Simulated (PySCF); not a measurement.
# [Eu(Cp)2]+: forces at shaken geometries

How stiff is [Eu(Cp)2]+? Its atoms are displaced at random by several amounts. It is a constructed species; whether it can be made isn't addressed.

Method: PBE0, Eu lcecp-1-SVP with ECP52, C def2-SVP, H def2-SVP; scalar-relativistic core potentials, no spin–orbit coupling; program: PySCF 2.14.0.

2 further runs of the same task are left out: 2 for a known fault of the program.

**1. Where the work starts**

21 atoms, charge 1, spin multiplicity 1.

Bond lengths: Eu1–C2 2.667 Å, Eu1–C3 2.667 Å, Eu1–C4 2.667 Å, Eu1–C5 2.667 Å, Eu1–C6 2.667 Å, Eu1–C12 2.667 Å, Eu1–C13 2.667 Å, Eu1–C14 2.667 Å, Eu1–C15 2.667 Å, Eu1–C16 2.667 Å, C2–C3 1.419 Å, C2–C6 1.419 Å, C2–H7 1.092 Å, C3–C4 1.419 Å, C3–H8 1.092 Å, C4–C5 1.419 Å, C4–H9 1.092 Å, C5–C6 1.419 Å and more. Angles: C2–Eu1–C3 30.9°, C2–Eu1–C4 51.0°, C2–Eu1–C5 51.0°, C2–Eu1–C6 30.9°, C2–Eu1–C12 180.0°, C2–Eu1–C13 149.1°, C2–Eu1–C14 129.0°, C2–Eu1–C15 129.0°, C2–Eu1–C16 149.1°, C3–Eu1–C4 30.9°, C3–Eu1–C5 51.0°, C3–Eu1–C6 51.0°, C3–Eu1–C12 149.1°, C3–Eu1–C13 129.0°, C3–Eu1–C14 129.0°, C3–Eu1–C15 149.1°, C3–Eu1–C16 180.0°, C4–Eu1–C5 30.9° and more.

As a file:

```
Eu    0.00000    0.00000    0.00000
C     0.00000    1.20727    2.37789
C    -1.14818    0.37307    2.37789
C    -0.70961   -0.97670    2.37789
C     0.70961   -0.97670    2.37789
C     1.14818    0.37307    2.37789
H     0.00000    2.29797    2.43543
H    -2.18550    0.71011    2.43543
H    -1.35072   -1.85910    2.43543
H     1.35071   -1.85910    2.43543
H     2.18550    0.71011    2.43543
C     0.00000   -1.20727   -2.37789
C    -1.14818   -0.37307   -2.37789
C    -0.70961    0.97670   -2.37789
C     0.70961    0.97670   -2.37789
C     1.14818   -0.37307   -2.37789
H     0.00000   -2.29797   -2.43543
H    -2.18550   -0.71011   -2.43543
H    -1.35071    1.85910   -2.43543
H     1.35072    1.85910   -2.43543
H     2.18550   -0.71011   -2.43543
```

Formal oxidation states: Eu +3. Ligands: Cp is cyclopentadienyl. Each metal's 6 4f electrons lie in its core potential, so multiplicities, spins and levels count the valence alone. An earlier session relaxed this geometry at PBE0, Eu lcecp-1-SVP with ECP52, C def2-SVP, H def2-SVP (singlet, point group D5d). Its vibrations showed it to be a saddle point, relaxed within its symmetry.

Its energy there is -421.497973 Eh.

**2. Atoms moved at random, σ = 0.03 Å**

Contents of run.py (the lines that set the calculation):

```python
mol = gto.M(atom='''
Eu     0.00850     0.04027    -0.04928
C      0.00036     1.17676     2.32899
C     -1.15925     0.43360     2.36974
C     -0.69833    -0.96611     2.36747
C      0.77500    -0.96493     2.33167
C      1.14961     0.39614     2.40974
H     -0.03893     2.33735     2.48627
H     -2.17467     0.69010     2.45204
H     -1.31532    -1.86084     2.43517
H      1.38683    -1.89072     2.42965
H      2.15147     0.71187     2.52813
C      0.00122    -1.16164    -2.36685
C     -1.15120    -0.36537    -2.38177
C     -0.71286     0.92083    -2.37347
C      0.72996     0.95183    -2.40722
C      1.09838    -0.35921    -2.43013
H     -0.02193    -2.30916    -2.46048
H     -2.20416    -0.70117    -2.41297
H     -1.36579     1.86210    -2.41398
H      1.35705     1.82333    -2.39851
H      2.18406    -0.76503    -2.44421''',
    basis={'Eu': 'lcecp-1-SVP', 'C': 'def2-SVP', 'H': 'def2-SVP'},
    ecp={'Eu': 'lcecp-1-SVP'},
    charge=1, spin=0)
mf = dft.RKS(mol, xc='PBE0')
mf.grids.atom_grid = (50, 194)  # f atoms: unpruned, at least (60, 302)
mf = mf.density_fit()  # fitting sets: Eu AutoAux, C def2-universal-JKFIT, H def2-universal-JKFIT
mf.conv_tol = 1e-08; mf.max_cycle = 55
mf.kernel(dm0)  # dm0: the density of the relaxed state
```

On the command line:

```console
$ OMP_NUM_THREADS=4 python run.py
```

Log:

```text
init E= -421.418238945599
  HOMO = -0.41939350888239  LUMO = -0.2613977104718  gap/eV = 4.29928
cycle= 1 E= -421.457954700218  delta_E= -0.0397  |g|= 0.114  |ddm|= 0.684
  HOMO = -0.383511183667787  LUMO = -0.228435089950621  gap/eV = 4.21984
cycle= 2 E= -421.457045101814  delta_E= 0.00091  |g|= 0.137  |ddm|= 0.341
  HOMO = -0.391675828894713  LUMO = -0.23309217085368  gap/eV = 4.31528
cycle= 3 E= -421.461717918559  delta_E= -0.00467  |g|= 0.0197  |ddm|= 0.178
  HOMO = -0.391942997260999  LUMO = -0.233600676408057  gap/eV = 4.30871
cycle= 4 E= -421.461799658893  delta_E= -8.17e-05  |g|= 0.0101  |ddm|= 0.0453
  HOMO = -0.3918940292172  LUMO = -0.233511204010415  gap/eV = 4.30982
cycle= 5 E= -421.461827026911  delta_E= -2.74e-05  |g|= 0.0011  |ddm|= 0.0164
  HOMO = -0.391940626153088  LUMO = -0.233540492481551  gap/eV = 4.31029
cycle= 6 E= -421.461827444471  delta_E= -4.18e-07  |g|= 0.000478  |ddm|= 0.00302
  HOMO = -0.391947420945399  LUMO = -0.23356694973222  gap/eV = 4.30975
cycle= 7 E= -421.461827509384  delta_E= -6.49e-08  |g|= 0.000197  |ddm|= 0.00102
  HOMO = -0.391948191102717  LUMO = -0.233560178195427  gap/eV = 4.30996
cycle= 8 E= -421.46182752119  delta_E= -1.18e-08  |g|= 4.79e-05  |ddm|= 0.000365
  HOMO = -0.391944301900601  LUMO = -0.233556639528964  gap/eV = 4.30995
cycle= 9 E= -421.46182752207  delta_E= -8.8e-10  |g|= 2.18e-05  |ddm|= 0.000137
  HOMO = -0.391946017783898  LUMO = -0.233558503237659  gap/eV = 4.30994
Extra cycle  E= -421.461827521975  delta_E= 9.5e-11  |g|= 3.23e-05  |ddm|= 8.95e-05
converged SCF energy = -421.461827521975
```

It took 2.6 min on 4 threads of Arm Neoverse V1, shared host.

It gives: E = -421.461828 Eh (+0.984 eV from the relaxed state), HOMO -10.67 eV, LUMO -6.36 eV, Mulliken charge on Eu1 +1.16 e, largest force component 5.189 eV/Å. 

| atom | Fx | Fy | Fz (eV/Å) |
| --- | --- | --- | --- |
| Eu1 | 0.090 | -0.081 | 0.756 |
| C2 | 0.013 | 4.979 | 1.164 |
| C3 | 1.498 | -4.344 | -0.391 |
| C4 | 1.048 | 1.202 | -0.428 |
| C5 | -2.287 | -0.536 | 0.628 |
| C6 | -0.046 | -1.388 | -0.770 |
| H7 | 0.352 | -2.097 | -0.492 |
| H8 | -1.464 | 0.796 | 0.071 |
| H9 | -0.146 | -0.068 | -0.016 |
| H10 | -0.226 | 0.773 | -0.115 |
| H11 | 1.238 | 0.712 | 0.027 |
| C12 | -1.671 | -4.690 | -0.499 |
| C13 | -1.630 | -1.543 | 0.078 |
| C14 | -0.184 | 4.779 | -0.362 |
| C15 | -1.920 | 1.452 | 0.215 |
| C16 | 5.189 | -1.751 | 0.133 |
| H17 | 0.199 | 1.753 | 0.231 |
| H18 | 0.488 | 0.084 | -0.004 |
| H19 | 0.850 | -1.327 | 0.053 |
| H20 | 0.362 | 0.553 | -0.193 |
| H21 | -1.752 | 0.743 | -0.085 |

**3. Atoms moved at random, σ = 0.15 Å**

Contents of run.py (the lines that set the calculation):

```python
mol = gto.M(atom='''
Eu     0.21344     0.08976     0.11438
C     -0.21428     1.22593     2.46078
C     -0.93956     0.23058     2.30395
C     -0.77595    -1.10060     2.34990
C      0.75189    -0.86959     2.28878
C      0.99495     0.08001     2.30968
H     -0.09561     2.60072     2.39622
H     -2.11152     0.55480     2.48705
H     -1.32365    -1.94485     2.68114
H      1.15228    -2.00451     2.19609
H      2.18383     0.73930     2.43181
C     -0.18190    -1.01907    -2.42608
C     -0.88908    -0.25108    -2.45286
C     -0.94782     0.98791    -2.51187
C      0.63226     1.11239    -2.27634
C      1.17018    -0.19173    -2.28120
H     -0.10863    -2.40143    -2.42457
H     -2.21092    -0.69297    -2.47036
H     -1.15159     1.71527    -2.52280
H      1.63272     2.01258    -2.28700
H      2.21895    -0.87341    -2.36667''',
    basis={'Eu': 'lcecp-1-SVP', 'C': 'def2-SVP', 'H': 'def2-SVP'},
    ecp={'Eu': 'lcecp-1-SVP'},
    charge=1, spin=0)
mf = dft.RKS(mol, xc='PBE0')
mf.grids.atom_grid = (50, 194)  # f atoms: unpruned, at least (60, 302)
mf = mf.density_fit()  # fitting sets: Eu AutoAux, C def2-universal-JKFIT, H def2-universal-JKFIT
mf.conv_tol = 1e-08; mf.max_cycle = 55
mf.kernel(dm0)  # dm0: the density of the relaxed state
```

On the command line:

```console
$ OMP_NUM_THREADS=4 python run.py
```

Log:

```text
init E= -419.588856299341
  HOMO = -0.75285100430302  LUMO = -0.602719367343209  gap/eV = 4.08529
cycle= 1 E= -419.968463509157  delta_E= -0.38  |g|= 1.08  |ddm|= 5.47
  HOMO = -0.263725967155316  LUMO = -0.166477593768921  gap/eV = 2.64626
cycle= 2 E= -419.477211174516  delta_E= 0.491  |g|= 1.75  |ddm|= 4.88
  HOMO = -0.367861815766831  LUMO = -0.225991077238284  gap/eV = 3.86050
cycle= 3 E= -420.301812632082  delta_E= -0.825  |g|= 0.136  |ddm|= 2.74
  HOMO = -0.38091404445032  LUMO = -0.242565827404579  gap/eV = 3.76465
cycle= 4 E= -420.304446547632  delta_E= -0.00263  |g|= 0.0938  |ddm|= 0.527
  HOMO = -0.378457208697345  LUMO = -0.239652498214924  gap/eV = 3.77707
cycle= 5 E= -420.306570012024  delta_E= -0.00212  |g|= 0.0333  |ddm|= 0.239
  HOMO = -0.378310666849734  LUMO = -0.237712082206473  gap/eV = 3.82588
cycle= 6 E= -420.306848532433  delta_E= -0.000279  |g|= 0.00896  |ddm|= 0.0674
  HOMO = -0.378432533662853  LUMO = -0.238587561806493  gap/eV = 3.80538
cycle= 7 E= -420.306871582335  delta_E= -2.3e-05  |g|= 0.00242  |ddm|= 0.0211
  HOMO = -0.378494176033843  LUMO = -0.238537771704405  gap/eV = 3.80841
cycle= 8 E= -420.306873305822  delta_E= -1.72e-06  |g|= 0.000853  |ddm|= 0.00507
  HOMO = -0.378489310508606  LUMO = -0.238488641275452  gap/eV = 3.80961
cycle= 9 E= -420.306873567947  delta_E= -2.62e-07  |g|= 0.000359  |ddm|= 0.00246
  HOMO = -0.37847999896143  LUMO = -0.238495809219653  gap/eV = 3.80916
cycle= 10 E= -420.30687361558  delta_E= -4.76e-08  |g|= 0.000129  |ddm|= 0.000973
  HOMO = -0.378482821818086  LUMO = -0.238496751101135  gap/eV = 3.80922
cycle= 11 E= -420.306873621398  delta_E= -5.82e-09  |g|= 3.18e-05  |ddm|= 0.000361
  HOMO = -0.378481136093365  LUMO = -0.238494715042942  gap/eV = 3.80922
Extra cycle  E= -420.306873621308  delta_E= 8.95e-11  |g|= 4.34e-05  |ddm|= 0.000154
converged SCF energy = -420.306873621308
```

Wall time 3 min (4 threads of Arm Neoverse V1, shared host).

Result: E = -420.306874 Eh (+32.411 eV from the relaxed state), HOMO -10.30 eV, LUMO -6.49 eV, Mulliken charge on Eu1 +1.16 e, largest force component 65.124 eV/Å. 

| atom | Fx | Fy | Fz (eV/Å) |
| --- | --- | --- | --- |
| Eu1 | -0.975 | 0.055 | -3.403 |
| C2 | 9.809 | 6.773 | -1.040 |
| C3 | -18.846 | -0.845 | 2.822 |
| C4 | 4.375 | 0.703 | -1.974 |
| C5 | -15.461 | -65.124 | -0.173 |
| C6 | 22.955 | 64.742 | 3.804 |
| H7 | -0.705 | -5.130 | 0.341 |
| H8 | 1.843 | -0.825 | -0.927 |
| H9 | -0.726 | -0.814 | -0.029 |
| H10 | 0.365 | 2.865 | 0.386 |
| H11 | -3.103 | -2.355 | -0.755 |
| C12 | 33.940 | -33.993 | 2.575 |
| C13 | -39.115 | 17.892 | -1.976 |
| C14 | 17.714 | -21.074 | 2.859 |
| C15 | 4.039 | 2.332 | -0.998 |
| C16 | 0.036 | -3.868 | -0.493 |
| H17 | -0.576 | 4.782 | -0.125 |
| H18 | 2.997 | 0.839 | -0.103 |
| H19 | -12.160 | 32.415 | -1.011 |
| H20 | -3.814 | -2.183 | -0.040 |
| H21 | -2.593 | 2.814 | 0.262 |

**4. Atoms moved at random, σ = 0.1 Å**

Contents of run.py (the lines that set the calculation):

```python
mol = gto.M(atom='''
Eu     0.09360    -0.10915    -0.04845
C      0.00556     1.09480     2.35081
C     -1.17026     0.46427     2.27652
C     -0.94107    -0.98656     2.25542
C      0.83883    -1.01225     2.48883
C      1.02043     0.33686     2.32749
H      0.09808     2.28207     2.52458
H     -2.00520     0.85769     2.61427
H     -1.26238    -2.00589     2.32218
H      1.36815    -1.88992     2.51967
H      2.08137     0.62922     2.47548
C      0.16281    -1.32029    -2.56929
C     -1.21389    -0.28391    -2.41196
C     -0.72813     1.07262    -2.29329
C      0.77534     0.89670    -2.41443
C      1.27862    -0.19581    -2.28720
H     -0.07811    -2.33778    -2.54795
H     -2.18667    -0.69619    -2.46964
H     -1.42317     1.95219    -2.23116
H      1.16706     1.79177    -2.48354
H      2.11902    -0.54045    -2.39834''',
    basis={'Eu': 'lcecp-1-SVP', 'C': 'def2-SVP', 'H': 'def2-SVP'},
    ecp={'Eu': 'lcecp-1-SVP'},
    charge=1, spin=0)
mf = dft.RKS(mol, xc='PBE0')
mf.grids.atom_grid = (50, 194)  # f atoms: unpruned, at least (60, 302)
mf = mf.density_fit()  # fitting sets: Eu AutoAux, C def2-universal-JKFIT, H def2-universal-JKFIT
mf.conv_tol = 1e-08; mf.max_cycle = 55
mf.kernel(dm0)  # dm0: the density of the relaxed state
```

On the command line:

```console
$ OMP_NUM_THREADS=4 python run.py
```

Log:

```text
init E= -421.069183240403
  HOMO = -0.44817625626191  LUMO = -0.303976818960654  gap/eV = 3.92387
cycle= 1 E= -421.111328876635  delta_E= -0.0421  |g|= 0.454  |ddm|= 2.03
  HOMO = -0.324993936325566  LUMO = -0.228464098268943  gap/eV = 2.62671
cycle= 2 E= -421.038522415331  delta_E= 0.0728  |g|= 0.667  |ddm|= 1.85
  HOMO = -0.369009403754141  LUMO = -0.231126560285893  gap/eV = 3.75198
cycle= 3 E= -421.159827343351  delta_E= -0.121  |g|= 0.166  |ddm|= 1.35
  HOMO = -0.372581011206954  LUMO = -0.239296074526924  gap/eV = 3.62687
cycle= 4 E= -421.167644322076  delta_E= -0.00782  |g|= 0.0397  |ddm|= 0.335
  HOMO = -0.372443679976534  LUMO = -0.239718959788279  gap/eV = 3.61162
cycle= 5 E= -421.167994973505  delta_E= -0.000351  |g|= 0.0187  |ddm|= 0.0693
  HOMO = -0.371702108684751  LUMO = -0.238940615048483  gap/eV = 3.61262
cycle= 6 E= -421.168089910928  delta_E= -9.49e-05  |g|= 0.00556  |ddm|= 0.0314
  HOMO = -0.37194507813499  LUMO = -0.23878898776449  gap/eV = 3.62336
cycle= 7 E= -421.168096996368  delta_E= -7.09e-06  |g|= 0.0028  |ddm|= 0.0103
  HOMO = -0.372014737916592  LUMO = -0.238962714587958  gap/eV = 3.62053
cycle= 8 E= -421.168099330003  delta_E= -2.33e-06  |g|= 0.000714  |ddm|= 0.0052
  HOMO = -0.372009437561315  LUMO = -0.238983989463407  gap/eV = 3.61981
cycle= 9 E= -421.168099482439  delta_E= -1.52e-07  |g|= 0.00027  |ddm|= 0.00128
  HOMO = -0.372001506870433  LUMO = -0.238963200299825  gap/eV = 3.62016
cycle= 10 E= -421.168099515265  delta_E= -3.28e-08  |g|= 6.72e-05  |ddm|= 0.000716
  HOMO = -0.372001009289763  LUMO = -0.238963894917273  gap/eV = 3.62012
cycle= 11 E= -421.168099517372  delta_E= -2.11e-09  |g|= 3.91e-05  |ddm|= 0.000232
  HOMO = -0.372001626050611  LUMO = -0.23896584872186  gap/eV = 3.62009
Extra cycle  E= -421.168099516878  delta_E= 4.95e-10  |g|= 6.18e-05  |ddm|= 0.000156
converged SCF energy = -421.168099516878
```

Wall time 3 min (4 threads of Arm Neoverse V1, shared host).

Result: E = -421.168100 Eh (+8.976 eV from the relaxed state), HOMO -10.12 eV, LUMO -6.50 eV, Mulliken charge on Eu1 +1.18 e, largest force component 12.397 eV/Å. 

| atom | Fx | Fy | Fz (eV/Å) |
| --- | --- | --- | --- |
| Eu1 | -0.427 | -0.396 | 0.413 |
| C2 | -3.623 | 10.440 | 0.103 |
| C3 | 0.903 | -6.820 | -0.491 |
| C4 | 6.289 | 1.636 | 0.637 |
| C5 | -8.529 | 1.711 | -2.333 |
| C6 | 10.661 | -4.674 | 1.675 |
| H7 | -0.322 | -2.754 | -0.590 |
| H8 | -4.994 | 2.281 | 0.864 |
| H9 | -1.702 | -0.209 | 0.167 |
| H10 | 1.868 | -2.170 | 0.141 |
| H11 | -0.431 | 0.706 | -0.299 |
| C12 | -3.378 | 8.671 | 2.602 |
| C13 | 5.942 | -1.519 | -0.446 |
| C14 | 0.559 | -3.671 | -0.582 |
| C15 | -9.726 | 10.312 | 0.499 |
| C16 | -7.006 | -12.397 | -0.715 |
| H17 | 0.568 | -2.154 | 0.051 |
| H18 | -1.401 | -0.264 | -0.075 |
| H19 | 1.173 | -0.425 | -0.308 |
| H20 | 3.309 | 4.843 | -0.283 |
| H21 | 10.267 | -3.147 | -1.031 |

**5. Results**

| σ (Å) | energy rise (eV) | harmonic estimate −½ F·u (eV) | largest force component (eV/Å) |
| --- | --- | --- | --- |
| 0.03 | 0.984 | 0.974 | 5.19 |
| 0.15 | 32.411 | 37.429 | 65.12 |
| 0.1 | 8.976 | 8.246 | 12.40 |

Every displacement raises the energy. These are double-zeta-type bases without diffuse functions. Spin–orbit coupling is left out.
